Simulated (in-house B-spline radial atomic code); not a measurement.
# Rn: excited configurations

Aim: the energies of several excited configurations of Rn above a reference configuration, each from its own self-consistent run.

The numbers are computed with in-house B-spline radial atomic code version 1 (scalar-relativistic (spin-free one-electron X2C) LC-wPBE, spin-polarised, spherical density, exact exchange averaged over the configuration, Fermi nucleus, basis-set limit), except any that are marked as measured or tabulated.

### 1 Starting point

```
element       : radon (Z = 86)
charge        : 0
electrons     : 86
configuration : [Xe] 4f14 5d10 6s2 6p6
Hamiltonian   : scalar-relativistic (X2C)
nucleus       : Fermi, rms radius 5.691 fm
```

The outer shells:

[Xe] 4f14 5d10 6s2 6p6
```
[Xe] core
4f [↑↓][↑↓][↑↓][↑↓][↑↓][↑↓][↑↓]
5d [↑↓][↑↓][↑↓][↑↓][↑↓]
6s [↑↓]
6p [↑↓][↑↓][↑↓]
```

Where spins are not typed, each open shell is filled with up spins first.

Settings of the run:

```ini
Z = 86
electrons = 86.0
configuration = [Xe] 4f14 5d10 6s2 6p6
hamiltonian = x2c
method = lc_wpbe
spin_polarised = True
nucleus = fermi
rms_radius = 5.6915
mass_number = 222
atomic_mass = 222.017576017
speed_of_light = 137.035999084
exact_exchange = averaged over the configuration
```

From the earlier run of the reference: total energy -23562.581540 hartree. Levels, eight at most:

```csv
orbital,occupation,energy (eV),<r> (bohr)
5p down,3,-134.30,0.8698
5p up,3,-134.30,0.8698
5d down,5,-51.253,1.078
5d up,5,-51.253,1.078
6s down,1,-27.213,1.906
6s up,1,-27.213,1.906
6p down,3,-11.580,2.445
6p up,3,-11.580,2.445
```

### 2 [Kr] 4d9 4f14 5s2 5p6 5d10 6s2 6p6 7f1

Settings: those of step 1 with these lines changed.

```diff
@@ -2,3 +2,3 @@
 electrons = 86.0
-configuration = [Xe] 4f14 5d10 6s2 6p6
+configuration = [Kr] 4d9 4f14 5s2 5p6 5d10 6s2 6p6 7f1
 hamiltonian = x2c
```

The run is started by

```bash
> python run_scf.py task.json out
```

task.json lists these runs, among others, and the program works through them in turn.

Results of the run (chosen fields of its result record, rounded):

```text
{
  "status": "converged",
  "scf [iteration, energy, orbital gradient]": [
    [1, -23542.0661832, 1.07],
    [2, -23542.9278642, 0.071],
    [3, -23543.0048402, 0.0315],
    [4, -23543.0091957, 0.0138],
    [5, -23543.0103291, 0.00203],
    [6, -23543.0103123, 0.000369],
    [7, -23543.0102571, 0.000289],
    [8, -23543.0100912, 0.000403],
    [9, -23543.0104227, 8.75e-05],
    [10, -23543.0104486, 3.48e-05],
    [11, -23543.0104536, 1.27e-05],
    [12, -23543.0104539, 1.38e-05],
    [13, -23543.0104544, 5.01e-06],
    [14, -23543.0104544, 3.26e-06],
    [15, -23543.0104545, 1.35e-06],
    [16, -23543.0104545, 8.54e-07]
  ],
  "energy [hartree]": {"total": -23543.0104545, "kinetic": 27933.4959391, "nuclear": -59958.8810709, "coulomb": 8910.12334325, "exact_exchange": -18.3806619332, "xc": -409.368003996},
  "orbitals [hartree, bohr; first row names the columns]": [
    ["name", "occ", "eps", "<r>"],
    ["1s up", 1.0, -3609.4853, 0.014143],
    ["1s down", 1.0, -3609.485, 0.014143],
    ["2s up", 1.0, -658.52998, 0.062302],
    ["2s down", 1.0, -658.49374, 0.062301],
    ["2p up", 3.0, -562.22017, 0.057251],
    ["2p down", 3.0, -562.19038, 0.057249],
    ["3s up", 1.0, -162.71774, 0.1625],
    ["3s down", 1.0, -162.7033, 0.16249],
    ["3p up", 3.0, -135.32014, 0.16486],
    ["3p down", 3.0, -135.304, 0.16485],
    ["3d up", 5.0, -107.5235, 0.15045],
    ["3d down", 5.0, -107.49506, 0.15045],
    ["4s up", 1.0, -39.874673, 0.35575],
    ["4s down", 1.0, -39.810058, 0.35578],
    ["4p up", 3.0, -30.809919, 0.37901],
    ["4p down", 3.0, -30.745736, 0.37909],
    ["4d up", 5.0, -20.42382, 0.3965],
    ["4d down", 4.0, -20.361525, 0.39671],
    ["4f up", 7.0, -9.318878, 0.4021],
    ["4f down", 7.0, -9.266224, 0.40237],
    ["5s up", 1.0, -8.3420157, 0.7608],
    ["5s down", 1.0, -8.3283551, 0.76145],
    ["5p up", 3.0, -5.622887, 0.85452],
    ["5p down", 3.0, -5.6135443, 0.85525],
    ["5d up", 5.0, -2.4732696, 1.0414],
    ["5d down", 5.0, -2.467755, 1.0425],
    ["6s up", 1.0, -1.3971086, 1.8088],
    ["6s down", 1.0, -1.3948371, 1.8105],
    ["6p up", 3.0, -0.76225581, 2.228],
    ["6p down", 3.0, -0.76105916, 2.2303],
    ["7f up", 1.0, -0.015998982, 46.481]
  ],
  "sum_r [bohr^k]": {"-1": 729.2117, "1": 96.04811, "2": 2522.351},
  "energy_minus_base [hartree]": 19.5710855
}
```

Wall time 16 s (1 thread, shared host).

energy_minus_base is the energy less that of the reference run.

### 3 [Xe] 4f13 5d10 6s2 6p6 6f1

Settings: those of step 2 with these lines changed.

```diff
@@ -2,3 +2,3 @@
 electrons = 86.0
-configuration = [Kr] 4d9 4f14 5s2 5p6 5d10 6s2 6p6 7f1
+configuration = [Xe] 4f13 5d10 6s2 6p6 6f1
 hamiltonian = x2c
```

Result record:

```text
{
  "status": "converged",
  "scf [iteration, energy, orbital gradient]": [
    [1, -23553.1316953, 1.08],
    [2, -23553.9596899, 0.074],
    [3, -23554.1005527, 0.0328],
    [4, -23554.1044026, 0.0142],
    [5, -23554.1056334, 0.00184],
    [6, -23554.1056893, 0.000353],
    [7, -23554.1056935, 0.000105],
    [8, -23554.1056888, 0.000112],
    [9, -23554.1056996, 5.36e-05],
    [10, -23554.105703, 1.22e-05],
    [11, -23554.1057032, 2.08e-06],
    [12, -23554.1057032, 1.26e-06],
    [13, -23554.1057033, 7.55e-07]
  ],
  "energy [hartree]": {"total": -23554.1057033, "kinetic": 27945.6468463, "nuclear": -59986.3755765, "coulomb": 8914.64696848, "exact_exchange": -18.3845244158, "xc": -409.639417136},
  "orbitals [hartree, bohr; first row names the columns]": [
    ["name", "occ", "eps", "<r>"],
    ["1s up", 1.0, -3609.1601, 0.014143],
    ["1s down", 1.0, -3609.1601, 0.014143],
    ["2s up", 1.0, -658.25249, 0.062308],
    ["2s down", 1.0, -658.25121, 0.062308],
    ["2p up", 3.0, -561.93267, 0.057258],
    ["2p down", 3.0, -561.93161, 0.057258],
    ["3s up", 1.0, -162.6978, 0.16254],
    ["3s down", 1.0, -162.66169, 0.16252],
    ["3p up", 3.0, -135.29885, 0.16492],
    ["3p down", 3.0, -135.26155, 0.16489],
    ["3d up", 5.0, -107.46814, 0.15054],
    ["3d down", 5.0, -107.43943, 0.15051],
    ["4s up", 1.0, -39.851466, 0.35571],
    ["4s down", 1.0, -39.795401, 0.35577],
    ["4p up", 3.0, -30.782795, 0.37899],
    ["4p down", 3.0, -30.729575, 0.37907],
    ["4d up", 5.0, -20.394472, 0.3965],
    ["4d down", 5.0, -20.341986, 0.39667],
    ["5s up", 1.0, -8.3266047, 0.76099],
    ["5s down", 1.0, -8.3104472, 0.76169],
    ["5p up", 3.0, -5.6085713, 0.85475],
    ["5p down", 3.0, -5.5974633, 0.85557],
    ["4f up", 7.0, -9.3159083, 0.40172],
    ["4f down", 6.0, -9.2600103, 0.40217],
    ["5d up", 5.0, -2.4599802, 1.0417],
    ["5d down", 5.0, -2.4534092, 1.043],
    ["6s up", 1.0, -1.3843537, 1.809],
    ["6s down", 1.0, -1.3819313, 1.8108],
    ["6p up", 3.0, -0.7495078, 2.2283],
    ["6p down", 3.0, -0.74818134, 2.2308],
    ["6f up", 1.0, -0.023058242, 30.37]
  ],
  "sum_r [bohr^k]": {"-1": 729.5301, "1": 79.9371, "2": 1110.985},
  "energy_minus_base [hartree]": 8.47583675
}
```

It took 8.2 s on 1 thread, shared host.

### 4 Configuration [Kr] 4d10 4f14 5s2 5p5 5d10 6s2 6p6 7d1

Settings: those of step 3 with these lines changed.

```diff
@@ -2,3 +2,3 @@
 electrons = 86.0
-configuration = [Xe] 4f13 5d10 6s2 6p6 6f1
+configuration = [Kr] 4d10 4f14 5s2 5p5 5d10 6s2 6p6 7d1
 hamiltonian = x2c
```

Result record:

```text
{
  "status": "converged",
  "scf [iteration, energy, orbital gradient]": [
    [1, -23556.4538549, 1.08],
    [2, -23557.4428234, 0.124],
    [3, -23557.5958677, 0.0313],
    [4, -23557.5996686, 0.0137],
    [5, -23557.6002831, 0.00176],
    [6, -23557.6005003, 0.000401],
    [7, -23557.6005536, 0.000169],
    [8, -23557.6005639, 6.16e-05],
    [9, -23557.6005667, 1.77e-05],
    [10, -23557.6005672, 1.27e-05],
    [11, -23557.6005673, 3.24e-06],
    [12, -23557.6005673, 3.04e-06],
    [13, -23557.6005673, 5.05e-07]
  ],
  "energy [hartree]": {"total": -23557.6005673, "kinetic": 27946.3467116, "nuclear": -60027.272758, "coulomb": 8952.1726548, "exact_exchange": -18.3786619363, "xc": -410.468513873},
  "orbitals [hartree, bohr; first row names the columns]": [
    ["name", "occ", "eps", "<r>"],
    ["1s up", 1.0, -3608.6663, 0.014143],
    ["1s down", 1.0, -3608.659, 0.014143],
    ["2s up", 1.0, -657.65136, 0.062304],
    ["2s down", 1.0, -657.64734, 0.062304],
    ["2p up", 3.0, -561.34317, 0.057253],
    ["2p down", 3.0, -561.33677, 0.057253],
    ["3s up", 1.0, -161.97483, 0.16253],
    ["3s down", 1.0, -161.97015, 0.16253],
    ["3p up", 3.0, -134.57808, 0.1649],
    ["3p down", 3.0, -134.5727, 0.1649],
    ["3d up", 5.0, -106.75507, 0.15051],
    ["3d down", 5.0, -106.74971, 0.15051],
    ["4s up", 1.0, -39.263698, 0.35658],
    ["4s down", 1.0, -39.255782, 0.35657],
    ["4p up", 3.0, -30.228323, 0.3803],
    ["4p down", 3.0, -30.220387, 0.38028],
    ["4d up", 5.0, -19.863941, 0.39876],
    ["4d down", 5.0, -19.85471, 0.39864],
    ["4f up", 7.0, -8.775611, 0.40702],
    ["4f down", 7.0, -8.7644177, 0.40669],
    ["5s up", 1.0, -8.1657312, 0.76708],
    ["5s down", 1.0, -8.1142139, 0.76693],
    ["5p up", 3.0, -5.4871408, 0.86235],
    ["5p down", 2.0, -5.4447688, 0.86387],
    ["5d up", 5.0, -2.3794757, 1.0532],
    ["5d down", 5.0, -2.3423315, 1.0575],
    ["6s up", 1.0, -1.3355391, 1.818],
    ["6s down", 1.0, -1.3292047, 1.8215],
    ["6p up", 3.0, -0.70438532, 2.2451],
    ["6p down", 3.0, -0.69992562, 2.2454],
    ["7d up", 1.0, -0.041479186, 16.268]
  ],
  "sum_r [bohr^k]": {"-1": 730.0044, "1": 65.77572, "2": 376.9382},
  "energy_minus_base [hartree]": 4.98097269
}
```

Run time: 5.1 s. Hardware: 1 thread, shared host.

### 5 Run with [Kr] 4d9 4f14 5s2 5p6 5d10 5f1 6s2 6p6

Settings: those of step 4 with these lines changed.

```diff
@@ -2,3 +2,3 @@
 electrons = 86.0
-configuration = [Kr] 4d10 4f14 5s2 5p5 5d10 6s2 6p6 7d1
+configuration = [Kr] 4d9 4f14 5s2 5p6 5d10 5f1 6s2 6p6
 hamiltonian = x2c
```

Result record:

```text
{
  "status": "converged",
  "scf [iteration, energy, orbital gradient]": [
    [1, -23542.0859301, 1.07],
    [2, -23542.9551844, 0.071],
    [3, -23543.0242868, 0.0314],
    [4, -23543.0286668, 0.0139],
    [5, -23543.0298377, 0.00205],
    [6, -23543.0299044, 0.000374],
    [7, -23543.0299097, 9.41e-05],
    [8, -23543.0299102, 1.58e-05],
    [9, -23543.0299102, 4.11e-06],
    [10, -23543.0299102, 9.26e-07],
    [11, -23543.0299102, 4.31e-07]
  ],
  "energy [hartree]": {"total": -23543.0299102, "kinetic": 27933.5143094, "nuclear": -59961.9871078, "coulomb": 8913.19381598, "exact_exchange": -18.3806285763, "xc": -409.370299186},
  "orbitals [hartree, bohr; first row names the columns]": [
    ["name", "occ", "eps", "<r>"],
    ["1s up", 1.0, -3609.4492, 0.014143],
    ["1s down", 1.0, -3609.4488, 0.014143],
    ["2s up", 1.0, -658.49386, 0.062302],
    ["2s down", 1.0, -658.45762, 0.062301],
    ["2p up", 3.0, -562.18405, 0.057251],
    ["2p down", 3.0, -562.15426, 0.057249],
    ["3s up", 1.0, -162.68163, 0.1625],
    ["3s down", 1.0, -162.66718, 0.16249],
    ["3p up", 3.0, -135.28402, 0.16486],
    ["3p down", 3.0, -135.26788, 0.16485],
    ["3d up", 5.0, -107.48738, 0.15045],
    ["3d down", 5.0, -107.45894, 0.15045],
    ["4s up", 1.0, -39.838554, 0.35575],
    ["4s down", 1.0, -39.773938, 0.35578],
    ["4p up", 3.0, -30.773799, 0.37901],
    ["4p down", 3.0, -30.709616, 0.37909],
    ["4d up", 5.0, -20.387701, 0.3965],
    ["4d down", 4.0, -20.325405, 0.39671],
    ["4f up", 7.0, -9.2827581, 0.4021],
    ["4f down", 7.0, -9.2301041, 0.40237],
    ["5s up", 1.0, -8.3058944, 0.7608],
    ["5s down", 1.0, -8.2922335, 0.76145],
    ["5p up", 3.0, -5.5867652, 0.85452],
    ["5p down", 3.0, -5.5774223, 0.85525],
    ["5d up", 5.0, -2.4371467, 1.0414],
    ["5d down", 5.0, -2.4316316, 1.0425],
    ["5f up", 1.0, -0.036154591, 17.174],
    ["6s up", 1.0, -1.3609754, 1.8088],
    ["6s down", 1.0, -1.3587007, 1.8105],
    ["6p up", 3.0, -0.72612109, 2.2281],
    ["6p down", 3.0, -0.72491889, 2.2305]
  ],
  "sum_r [bohr^k]": {"-1": 729.2478, "1": 66.74174, "2": 390.1705},
  "energy_minus_base [hartree]": 19.5516298
}
```

Wall time 4.4 s (1 thread, shared host).

Radial density 4πr²n(r) and radial functions P(r) = rR(r):

| r (bohr) | 4πr²n | 4d down | 5f up |
| --- | --- | --- | --- |
| 0.00253 | 68.92 | 0.0006 | 0.0000 |
| 0.00430 | 103.3 | 0.0022 | 0.0000 |
| 0.00730 | 127.1 | 0.0085 | 0.0000 |
| 0.0124 | 119.6 | 0.0324 | 0.0000 |
| 0.0211 | 108.2 | 0.1141 | 0.0000 |
| 0.0359 | 152.7 | 0.3457 | 0.0000 |
| 0.0609 | 148.4 | 0.7916 | 0.0002 |
| 0.104 | 142.4 | 1.0573 | 0.0007 |
| 0.176 | 121.6 | 0.0662 | 0.0018 |
| 0.299 | 104.8 | -1.6107 | 0.0024 |
| 0.508 | 51.84 | -1.3282 | 0.0001 |
| 0.864 | 28.11 | -0.2490 | -0.0040 |
| 1.47 | 8.964 | -0.0071 | -0.0070 |
| 2.49 | 3.336 | 0.0000 | -0.0117 |
| 4.24 | 0.2036 | 0.0000 | -0.0332 |
| 7.21 | 0.01418 | 0.0000 | -0.1163 |
| 12.2 | 0.05429 | 0.0000 | -0.2330 |
| 20.8 | 0.05556 | 0.0000 | -0.2357 |
| 35.4 | 0.0009908 | 0.0000 | -0.0315 |
| 60.1 | 7.740e-08 | 0.0000 | -0.0003 |

On the record's full grid the radial density has clear maxima near r = 0.0095, 0.047, 0.14, 0.30, 16 bohr.

X-ray form factor of the spherical density:

| sinθ/λ (1/Å) | f (electrons) |
| --- | --- |
| 0 | 86.000 |
| 0.1 | 80.680 |
| 0.2 | 71.962 |
| 0.3 | 63.860 |
| 0.4 | 57.157 |
| 0.6 | 46.327 |
| 0.8 | 38.272 |
| 1 | 32.257 |
| 1.4 | 23.460 |
| 1.8 | 17.913 |
| 2.5 | 13.343 |
| 4 | 7.673 |
| 6 | 4.726 |

### 6 [Xe] 4f13 5d10 6s2 6p6 6d1

Settings: those of step 5 with these lines changed.

```diff
@@ -2,3 +2,3 @@
 electrons = 86.0
-configuration = [Kr] 4d9 4f14 5s2 5p6 5d10 5f1 6s2 6p6
+configuration = [Xe] 4f13 5d10 6s2 6p6 6d1
 hamiltonian = x2c
```

Result record:

```text
{
  "status": "converged",
  "scf [iteration, energy, orbital gradient]": [
    [1, -23553.1816975, 1.08],
    [2, -23554.0522955, 0.0739],
    [3, -23554.141684, 0.0329],
    [4, -23554.1515808, 0.0144],
    [5, -23554.1543732, 0.00243],
    [6, -23554.154785, 0.000883],
    [7, -23554.1548714, 0.00053],
    [8, -23554.1549058, 9.3e-05],
    [9, -23554.1549063, 2.5e-05],
    [10, -23554.1549064, 8.74e-06],
    [11, -23554.1549064, 1.31e-06],
    [12, -23554.1549064, 2.26e-07]
  ],
  "energy [hartree]": {"total": -23554.1549064, "kinetic": 27945.6787408, "nuclear": -59997.0707048, "coulomb": 8925.27872895, "exact_exchange": -18.3888791045, "xc": -409.652792233},
  "orbitals [hartree, bohr; first row names the columns]": [
    ["name", "occ", "eps", "<r>"],
    ["1s up", 1.0, -3609.0355, 0.014143],
    ["1s down", 1.0, -3609.0356, 0.014143],
    ["2s up", 1.0, -658.12749, 0.062308],
    ["2s down", 1.0, -658.12615, 0.062308],
    ["2p up", 3.0, -561.80768, 0.057258],
    ["2p down", 3.0, -561.80659, 0.057258],
    ["3s up", 1.0, -162.57276, 0.16254],
    ["3s down", 1.0, -162.53665, 0.16252],
    ["3p up", 3.0, -135.17382, 0.16492],
    ["3p down", 3.0, -135.13651, 0.16489],
    ["3d up", 5.0, -107.34309, 0.15054],
    ["3d down", 5.0, -107.31434, 0.15051],
    ["4s up", 1.0, -39.726466, 0.35571],
    ["4s down", 1.0, -39.670375, 0.35577],
    ["4p up", 3.0, -30.65779, 0.37899],
    ["4p down", 3.0, -30.604552, 0.37907],
    ["4d up", 5.0, -20.26946, 0.3965],
    ["4d down", 5.0, -20.216949, 0.39667],
    ["5s up", 1.0, -8.2016888, 0.761],
    ["5s down", 1.0, -8.1853603, 0.76169],
    ["5p up", 3.0, -5.4836672, 0.85473],
    ["5p down", 3.0, -5.4724058, 0.85557],
    ["4f up", 7.0, -9.1909006, 0.40172],
    ["4f down", 6.0, -9.1349704, 0.40217],
    ["5d up", 5.0, -2.3349102, 1.0416],
    ["5d down", 5.0, -2.3282987, 1.0429],
    ["6s up", 1.0, -1.2590359, 1.8132],
    ["6s down", 1.0, -1.2557712, 1.8118],
    ["6p up", 3.0, -0.62838583, 2.2496],
    ["6p down", 3.0, -0.62273145, 2.2406],
    ["6d up", 1.0, -0.073548592, 7.0858]
  ],
  "sum_r [bohr^k]": {"-1": 729.6545, "1": 56.75053, "2": 127.3826},
  "energy_minus_base [hartree]": 8.4266336
}
```

Run time: 2 s. Hardware: 1 thread, shared host.

### 7 Run with [Kr] 4d10 4f14 5s2 5p5 5d10 6s2 6p6 6d1

Settings: those of step 6 with these lines changed.

```diff
@@ -2,3 +2,3 @@
 electrons = 86.0
-configuration = [Xe] 4f13 5d10 6s2 6p6 6d1
+configuration = [Kr] 4d10 4f14 5s2 5p5 5d10 6s2 6p6 6d1
 hamiltonian = x2c
```

Result record:

```text
{
  "status": "converged",
  "scf [iteration, energy, orbital gradient]": [
    [1, -23556.4858374, 1.08],
    [2, -23557.4315974, 0.123],
    [3, -23557.6169017, 0.0315],
    [4, -23557.6281139, 0.0137],
    [5, -23557.6309821, 0.00251],
    [6, -23557.6314177, 0.000889],
    [7, -23557.6315048, 0.000547],
    [8, -23557.6315412, 0.000101],
    [9, -23557.6315418, 3.3e-05],
    [10, -23557.6315419, 9.43e-06],
    [11, -23557.6315419, 1.4e-06],
    [12, -23557.6315419, 2.29e-07]
  ],
  "energy [hartree]": {"total": -23557.6315419, "kinetic": 27946.3669954, "nuclear": -60034.11251, "coulomb": 8958.97083318, "exact_exchange": -18.3812572733, "xc": -410.475603278},
  "orbitals [hartree, bohr; first row names the columns]": [
    ["name", "occ", "eps", "<r>"],
    ["1s up", 1.0, -3608.5867, 0.014143],
    ["1s down", 1.0, -3608.5794, 0.014143],
    ["2s up", 1.0, -657.57147, 0.062304],
    ["2s down", 1.0, -657.56741, 0.062304],
    ["2p up", 3.0, -561.26328, 0.057253],
    ["2p down", 3.0, -561.25687, 0.057253],
    ["3s up", 1.0, -161.89491, 0.16253],
    ["3s down", 1.0, -161.89023, 0.16253],
    ["3p up", 3.0, -134.49816, 0.1649],
    ["3p down", 3.0, -134.49278, 0.1649],
    ["3d up", 5.0, -106.67514, 0.15051],
    ["3d down", 5.0, -106.66976, 0.15051],
    ["4s up", 1.0, -39.18379, 0.35658],
    ["4s down", 1.0, -39.175862, 0.35657],
    ["4p up", 3.0, -30.148412, 0.3803],
    ["4p down", 3.0, -30.140468, 0.38028],
    ["4d up", 5.0, -19.784024, 0.39876],
    ["4d down", 5.0, -19.774783, 0.39864],
    ["4f up", 7.0, -8.6956956, 0.40702],
    ["4f down", 7.0, -8.6844878, 0.40669],
    ["5s up", 1.0, -8.085846, 0.76708],
    ["5s down", 1.0, -8.0342414, 0.76693],
    ["5p up", 3.0, -5.4072582, 0.86234],
    ["5p down", 2.0, -5.3648077, 0.86387],
    ["5d up", 5.0, -2.2994823, 1.0532],
    ["5d down", 5.0, -2.2623247, 1.0574],
    ["6s up", 1.0, -1.2552358, 1.8204],
    ["6s down", 1.0, -1.2485026, 1.822],
    ["6p up", 3.0, -0.62643653, 2.2585],
    ["6p down", 3.0, -0.61955312, 2.2514],
    ["6d up", 1.0, -0.073581294, 7.0856]
  ],
  "sum_r [bohr^k]": {"-1": 730.084, "1": 56.65329, "2": 127.6056},
  "energy_minus_base [hartree]": 4.94999807
}
```

It took 2.1 s on 1 thread, shared host.

### 8 The excitation energies

| net move | configuration | 2|M_S|+1 | energy above the reference (eV) | largest <r> (bohr) |
| --- | --- | --- | --- | --- |
| 5p → 6d | [Kr] 4d10 4f14 5s2 5p5 5d10 6s2 6p6 6d1 | 3 | 134.70 | 7.09 |
| 5p → 7d | [Kr] 4d10 4f14 5s2 5p5 5d10 6s2 6p6 7d1 | 3 | 135.54 | 16.3 |
| 4f → 6d | [Xe] 4f13 5d10 6s2 6p6 6d1 | 3 | 229.30 | 7.09 |
| 4f → 6f | [Xe] 4f13 5d10 6s2 6p6 6f1 | 3 | 230.64 | 30.4 |
| 4d → 5f | [Kr] 4d9 4f14 5s2 5p6 5d10 5f1 6s2 6p6 | 3 | 532.03 | 17.2 |
| 4d → 7f | [Kr] 4d9 4f14 5s2 5p6 5d10 6s2 6p6 7f1 | 3 | 532.56 | 46.5 |

What this shows: The lowest of them is 5p → 6d at 134.70 eV and the highest 4d → 7f at 532.56 eV. 6 of them lie more than 60 % above minus the reference's highest level (11.580 eV), in the range where a state can decay by emitting an electron. The reference has 2|M_S|+1 = 1; 6 of the configurations differ from it in spin. These are spherical averages at the typed spins, not spectroscopic levels.
